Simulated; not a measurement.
**YAl2Ge2: uniaxial strain along c**

Aim: apply uniaxial strain along c to YAl2Ge2 from -3 to +3 %, where the lengths of a and b and the atoms relax, the angles are held, and follow energy, stress and any gap.

Program: an electronic-structure code. Level of theory: DFT r2SCAN, scalar-relativistic, plane waves, PAW. These are calculated values, not measurements.

## 1. Starting point

Symmetry: P-3m1, No. 164, trigonal system. The conventional cell has a = 4.205 Å, b = 4.205 Å, c = 6.699 Å, α = 90.00°, β = 90.00°, γ = 120.00°. Y (site symmetry -3m) has 6 Ge at 2.98 Å and 6 Al at 3.41 Å as nearest neighbours. Al (site symmetry 3m) is surrounded by 4 Ge at 2.52 to 2.58 Å. Around Ge (site symmetry 3m) lie 4 Al at 2.52 to 2.58 Å.

Structure file:

```cif
data_structure
_symmetry_space_group_name_H-M 'P-3m1'
_symmetry_Int_Tables_number 164
_cell_length_a 4.2050
_cell_length_b 4.2050
_cell_length_c 6.6990
_cell_angle_alpha 90.000
_cell_angle_beta 90.000
_cell_angle_gamma 120.000
_cell_volume 102.58
loop_
_atom_site_label
_atom_site_type_symbol
_atom_site_symmetry_multiplicity
_atom_site_Wyckoff_symbol
_atom_site_fract_x
_atom_site_fract_y
_atom_site_fract_z
_atom_site_occupancy
Y1 Y 1 a 0.00000 0.00000 0.00000 1
Al1 Al 2 d 0.33333 0.66667 0.64200 1
Ge1 Ge 2 d 0.33333 0.66667 0.25730 1
```

The structure comes from the Crystallography Open Database.

(A quick probe on a coarse mesh, which set the mesh and smearing, is not shown.)

## 3. The relaxation

Contents of input.yaml:

```yaml
crystal:
  lattice:
    - [4.2050013757, 0.0, 0.0]
    - [-2.1025006879, 3.6416380143, 0.0]
    - [0.0, 0.0, 6.699]
  atoms:
    - { symbol: "Y", position: [0.0, 0.0, 0.0] }
    - { symbol: Al, position: [0.3333333333, 0.6666666667, 0.642] }
    - { symbol: Al, position: [0.6666666667, 0.3333333333, 0.358] }
    - { symbol: Ge, position: [0.3333333333, 0.6666666667, 0.2573] }
    - { symbol: Ge, position: [0.6666666667, 0.3333333333, 0.7427] }
basis:
  ecutwfc: 500
kpoints:
  mp_grid: { grid: [12, 12, 6] }
hamiltonian:
  xc: r2scan
scf:
  occupations: { method: gaussian, width: 0.1 }
output:
  forces: true
  stress: true
  eigenvalues: true
  write_density: true
  write_potential: true
  elf: true
  volumetric_format: npy
relax:
  adjacent_minimum: "off"
  f_tol: 0.005
  max_steps: 80
  cell: { stress_tol: 0.05 }
```

Run with:

```bash
$ dft run input.yaml --threads 1 --pin off --max-ram 2560MiB --backend cpu --events-out ev --progress --plain --runs-dir out
```

The session goes on with these runs: zero strain; At -1.0 %; strain +1.0 %; the cell strained by -2.0 %; the cell strained by +2.0 %; the cell strained by -3.0 %; strain +3.0 %.

What does the calculation give? Wanted: relaxed cell; volume; (1/V) d²E/dε² at zero strain, cubic fit; strain of the free axis a per applied strain.

**Answer**, as computed:

```
                                    quantity                                                                       value
                                relaxed cell  a = 4.235 Å, b = 4.235 Å, c = 6.662 Å, α = 90.00°, β = 90.00°, γ = 120.00°
                        space group (0.01 Å)                                                             P-3m1 (No. 164)
                                      volume                                                               20.70 Å³/atom
                         largest energy cost                                                      6.0 meV/atom at -3.0 %
     (1/V) d²E/dε² at zero strain, cubic fit                                                                      96 GPa
strain of the free axis a per applied strain                                                                       -0.33
```

**Reading.** The cell grew by 0.9 % in volume on relaxing. The curvature of the energy, 96 GPa, is Young's modulus along c, angles held. The free axis a moves against the applied strain (factor -0.33).

Cost: 9 timed runs behind this (inputs of 5 atoms; 1 unconverged or failed) lasted 11 s to 7.5 min of wall time each (median 5.4 min), on one thread of Arm Neoverse V1. Of these: r2SCAN single point (2 runs), 11 to 40 s each; r2SCAN cell relaxation (6 runs), 3.5 to 7.5 min each. Each time covers all that its run computed. The hosts were shared, so the times are rough. The program was a development build.
